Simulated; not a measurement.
**Zn: a trial structure relaxed**

Where does Zn go from the start given, C type (R-3m, No. 166)?

Computed with an electronic-structure code (DFT PBE, scalar-relativistic, plane waves, PAW, unless a step's input says otherwise).

## Step 1: The structure to begin with

Symmetry: R-3m, No. 166, trigonal system. The conventional cell has a = 2.821 Å, b = 2.821 Å, c = 61.360 Å, α = 90.00°, β = 90.00°, γ = 120.00°. Zn (site symmetry 3m) is surrounded by 3 Zn at 1.63 Å.

Structure file:

```xyz
8
Lattice="1.4107 0.8145 20.4533 -1.4107 0.8145 20.4533 0.0000 -1.6289 20.4533" Properties=species:S:1:pos:R:3 pbc="T T T"
Zn    0.0000    0.0000   14.6650
Zn    0.0000    0.0000   46.6949
Zn    0.0000    0.0000    5.7678
Zn    0.0000    0.0000   55.5921
Zn    0.0000    0.0000    1.9022
Zn    0.0000    0.0000   59.4578
Zn    0.0000    0.0000   22.3964
Zn    0.0000    0.0000   38.9635
```

## Step 2: Probe: one point at the start

File input.yaml:

```yaml
crystal:
  lattice:
    - [1.410704172, 0.8144704334, 20.4533041243]
    - [-1.410704172, 0.8144704334, 20.4533041243]
    - [0.0, -1.6289408669, 20.4533041243]
  atoms:
    - { symbol: Zn, position: [0.239, 0.239, 0.239] }
    - { symbol: Zn, position: [0.761, 0.761, 0.761] }
    - { symbol: Zn, position: [0.094, 0.094, 0.094] }
    - { symbol: Zn, position: [0.906, 0.906, 0.906] }
    - { symbol: Zn, position: [0.031, 0.031, 0.031] }
    - { symbol: Zn, position: [0.969, 0.969, 0.969] }
    - { symbol: Zn, position: [0.365, 0.365, 0.365] }
    - { symbol: Zn, position: [0.635, 0.635, 0.635] }
basis:
  ecutwfc: 420
kpoints:
  mp_grid: { grid: [9, 9, 9] }
hamiltonian:
  xc: pbe
scf:
  occupations: { method: gaussian, width: 0.1 }
  lower_state_search: "off"
output:
  forces: true
  stress: true
  eigenvalues: true
```

Standard output (excerpt; [...] marks lines left out):

```text
Warning: RAYON_NUM_THREADS=4 ignored (pool sized by the plan → 4); use --threads N
[...]
Pseudopotentials: kind: paw
Pseudopotential: Zn, paw, valence charge 12, recommended cutoff 420 eV (normal), Zn.paw
Functional definition: PBE
[...]
Crystal: 8 atoms, lattice volume = 141.002 Å³
Basis set: ecut = 420 eV, 2787 PW (Γ), FFT grids on a1−a3, a2−a3, a3, exchange–correlation on 40×40×288 points (8 copies of the dense FFT grid, shifted against one another)
Bands: 58, of which v1, the nominal top of the filled ones, is band 48 counted from 1 (47 counted from 0)
Symmetry: 12 space group operations
Space group: R-3m (ITA 166), of the structure as read, at distance tolerance 5.2e-5 Å
k-points: 85 of 729
[...]
Entropy (-TS):   -0.019262 eV (-2.408 meV/atom)
Fermi energy:    9.018834 eV
[...]
--- Forces (eV/Å), atoms counted from 1 ---
  atom   1  Zn     0.00000000     0.00000000    -1.04600887
  atom   2  Zn     0.00000000    -0.00000000     1.04600887
  atom   3  Zn     0.00000000     0.00000000    -1.04553131
  atom   4  Zn     0.00000000    -0.00000000     1.04553131
  atom   5  Zn     0.00000000     0.00000000    -2.12021436
  atom   6  Zn     0.00000000    -0.00000000     2.12021436
  atom   7  Zn     0.00000000    -0.00000000     2.01933851
  atom   8  Zn     0.00000000     0.00000000    -2.01933851
[...]
--- Stress (GPa, compression-positive) ---
      304.020722       0.000000       0.000000
        0.000000     304.020722       0.000000
        0.000000       0.000000      -0.195723
  P = ⅓ Tr σ = 202.6152 GPa (2026.152 kbar)
--- Band table (eV; the first three rows and the last of 85) ---
[...]
```

It took 14 s on 4 threads of an x86-64 CPU, shared host; peak memory 0.97 GiB.

From the probe: pressure 202.6 GPa, largest force 2.12 eV/Å, gap on this mesh none (metal). With stress or forces this large, a rough relaxation on a coarse mesh goes ahead of the careful one.

(Part 1 of 3 ends here.)
